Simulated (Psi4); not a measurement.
# SnH4 (SMILES [H][Sn]([H])([H])[H]) at revSCAN/STO-6G

What is the vertical ionisation energy of SnH4 at revSCAN/STO-6G? 

The calculation is run with Psi4 1.11.

7 further runs of the same task are left out: 1 that didn't finish, 6 set aside as unsound or not needed.

## Step 1: The system as given

SnH4: 5 atoms, total charge 0, spin state singlet. As SMILES, `[H][Sn]([H])([H])[H]`. The shape comes from GFN2-xTB, which is rough for such elements, and wasn't checked as a minimum.

Bond lengths: Sn1–H2 1.639 Å, Sn1–H3 1.638 Å, Sn1–H4 1.639 Å, Sn1–H5 1.638 Å. Angles: H2–Sn1–H3 109.3°, H2–Sn1–H4 109.5°, H2–Sn1–H5 109.5°, H3–Sn1–H4 109.4°, H3–Sn1–H5 109.5°, H4–Sn1–H5 109.5°.

## Step 2: The charge distribution at revSCAN/STO-6G

File h4sn.xyz:

```xyz
5
H4Sn
Sn    -0.000990    -0.000230    -0.000480
H      0.011990    -0.018470     1.638220
H      1.540690     0.010760    -0.554870
H     -0.779740     1.342080    -0.527140
H     -0.771950    -1.334140    -0.555740
```

File run.py:

```python
import psi4

psi4.set_memory('1600 MB')
psi4.set_num_threads(1)
psi4.set_output_file('psi4.out', False)

with open('h4sn.xyz') as f:
    atoms = ''.join(f.readlines()[2:])
geom = psi4.geometry('0 1\n' + atoms + 'symmetry c1')

options = {'basis': 'STO-6G', 'reference': 'rks', 'scf_type': 'pk'}
psi4.set_options(options)

e_tot, wfn = psi4.energy("revscan", molecule=geom, return_wfn=True)
psi4.oeprop(wfn, "ESP_AT_NUCLEI", "DIPOLE", "LOWDIN_CHARGES", title="REVSCAN")
print(f'total energy {e_tot:.8f} hartree = {e_tot * 27.211386:.5f} eV')
```

Started as:

```bash
$ python run.py
```

psi4.out:

```text
[...]
  Running in c1 symmetry.
[...]
  Nuclear repulsion =   65.782654224830694
[...]
  Multiplicity = 1
[...]
  Nalpha       = 27
  Nbeta        = 27
[...]
    Number of basis functions: 31
[...]
   @RKS iter   1: -5999.40113262929390   -2.15053e+00   1.34131e-02 DIIS/ADIIS
[...]
   @RKS iter   6: -5999.55522416813528   -1.90266e-09   5.19115e-07 DIIS
[...]
    Orbital Energies [Eh]
    ---------------------
    Doubly Occupied:
       1A   -1029.666594     2A   -147.697417     3A   -142.140664
       4A   -142.140661     5A   -142.140658     6A    -26.102746
       7A    -24.887880     8A    -24.887875     9A    -24.887869
      10A    -16.911275    11A    -16.911268    12A    -16.911264
      13A    -16.909183    14A    -16.909178    15A     -3.818710
      16A     -2.953351    17A     -2.953342    18A     -2.953326
      19A     -0.526379    20A     -0.526354    21A     -0.526270
      22A     -0.503808    23A     -0.503792    24A     -0.377392
      25A     -0.235820    26A     -0.235658    27A     -0.235491
[...]
  @RKS Final Energy: -5999.55522416813528
   => Energetics <=
    Nuclear Repulsion Energy =             65.7826542248306936
    One-Electron Energy =               -8420.7683750704745762
    Two-Electron Energy =                2520.3042871774678133
    DFT Exchange-Correlation Energy =    -164.8737904999597959
    Empirical Dispersion Energy =           0.0000000000000000
    VV10 Nonlocal Energy =                  0.0000000000000000
    Total Energy =                      -5999.5552241681352825
[...]
 Multipole Moments:
 ------------------------------------------------------------------------------------
     Multipole            Electronic (a.u.)      Nuclear  (a.u.)        Total (a.u.)
 ------------------------------------------------------------------------------------
 L = 1.  Multiply by 2.5417464519 to convert [e a0] to [Debye]
 Dipole X            :         -0.0067850            0.0052465           -0.0015385
 Dipole Y            :         -0.0016581            0.0012189           -0.0004392
 Dipole Z            :         -0.0037258            0.0025332           -0.0011927
 Magnitude           :                                                    0.0019956
[...]
```

Standard output:

```text
total energy -5999.55522417 hartree = -163256.21303 eV
```

Run time: 2.6 s. Hardware: 1 thread of AMD EPYC 9R45 (Zen 5), shared host; peak memory 0.37 GiB.

Atomic charges (e):

| atom | Löwdin |
| --- | --- |
| Sn1 | +0.543 |
| H2 | -0.136 |
| H3 | -0.136 |
| H4 | -0.136 |
| H5 | -0.136 |

## Step 3: The doublet cation at the same level

File input.in:

```
memory 1.6 GB

molecule geom {
  1 2
  Sn
  H 1 1.638853
  H 1 1.638367 2 109.32766
  H 1 1.638786 3 109.44585 2 119.96289
  H 1 1.637684 3 109.49448 2 -119.95246
  symmetry c1
}

set {
  reference uks
  scf_type  pk
}

energy_value, wavefunction = energy("revscan/STO-6G", return_wfn=True)
oeprop(wavefunction, "ESP_AT_NUCLEI", "DIPOLE", "LOWDIN_CHARGES", title="REVSCAN")
print_variables()
```

Started as:

```bash
$ psi4 input.in input.out -n 1
```

input.out:

```text
[...]
  Running in c1 symmetry.
[...]
  Nuclear repulsion =   65.782649492451924
[...]
  Multiplicity = 2
[...]
  Nalpha       = 27
  Nbeta        = 26
[...]
    Number of basis functions: 31
[...]
   @UKS iter   1: -5999.02688174580362   -1.77628e+00   1.28519e-02 DIIS/ADIIS
[...]
   @UKS iter  17: -5999.17743469653124   -1.69348e-09   4.21913e-07 DIIS
[...]
   @S^2 Observed:                7.555061408E-01
[...]
    Orbital Energies [Eh]
    ---------------------
    Alpha Occupied:
       1A   -1030.052439     2A   -148.081138     3A   -142.524857
       4A   -142.524668     5A   -142.524664     6A    -26.482019
       7A    -25.267881     8A    -25.266993     9A    -25.266987
      10A    -17.291124    11A    -17.291107    12A    -17.291031
      13A    -17.289618    14A    -17.288381    15A     -4.187644
      16A     -3.325968    17A     -3.319770    18A     -3.319736
      19A     -0.893967    20A     -0.893899    21A     -0.890819
      22A     -0.875259    23A     -0.868161    24A     -0.693713
      25A     -0.565622    26A     -0.555255    27A     -0.555085
    Alpha Virtual:
[...]
  @UKS Final Energy: -5999.17743469653124
   => Energetics <=
    Nuclear Repulsion Energy =             65.7826494924519238
    One-Electron Energy =               -8401.1272131924233690
    Two-Electron Energy =                2500.5866694256756091
    DFT Exchange-Correlation Energy =    -164.4195404222352295
    Empirical Dispersion Energy =           0.0000000000000000
    VV10 Nonlocal Energy =                  0.0000000000000000
    Total Energy =                      -5999.1774346965312361
[...]
 Multipole Moments:
 ------------------------------------------------------------------------------------
     Multipole            Electronic (a.u.)      Nuclear  (a.u.)        Total (a.u.)
 ------------------------------------------------------------------------------------
 L = 1.  Multiply by 2.5417464519 to convert [e a0] to [Debye]
 Dipole X            :          0.0042104           -0.0012309            0.0029795
 Dipole Y            :         -0.0030764            0.0052300            0.0021536
 Dipole Z            :          0.0042782            0.0025609            0.0068390
 Magnitude           :                                                    0.0077645
[...]
```

It took 5.4 s on 1 thread of AMD EPYC 9R45 (Zen 5), shared host; peak memory 0.37 GiB.

Atomic charges (e):

| atom | Löwdin |
| --- | --- |
| Sn1 | +0.987 |
| H2 | +0.004 |
| H3 | +0.003 |
| H4 | +0.002 |
| H5 | +0.003 |

## Step 4: What came out

At revSCAN/STO-6G:

| quantity | value |
| --- | --- |
| singlet SnH4: total energy | -5999.55522 Eh |
| singlet SnH4: dipole moment | 0.01 D |
| singlet SnH4: HOMO energy | -6.41 eV |
| singlet SnH4: LUMO energy | 7.36 eV |
| singlet SnH4: HOMO–LUMO gap | 13.77 eV |
| doublet cation: total energy | -5999.17743 Eh |
| doublet cation: HOMO energy (highest over α and β) | -14.34 eV |
| doublet cation: LUMO energy (lowest over α and β) | -14.09 eV |
| doublet cation: ⟨S²⟩ | 0.756 |
| vertical ionisation energy (to the doublet cation) | 10.280 eV |

What this shows: Removing an electron at fixed nuclei costs 10.28 eV (992 kJ/mol). −ε(HOMO) before ionisation, 6.41 eV, is 3.87 eV below this ionisation energy. In a minimal basis such a difference can be off by several eV, whatever the method. Relativity is left out (singlet SnH4) although the molecule holds a heavy atom. Relativity is left out (doublet cation) although the molecule holds a heavy atom.
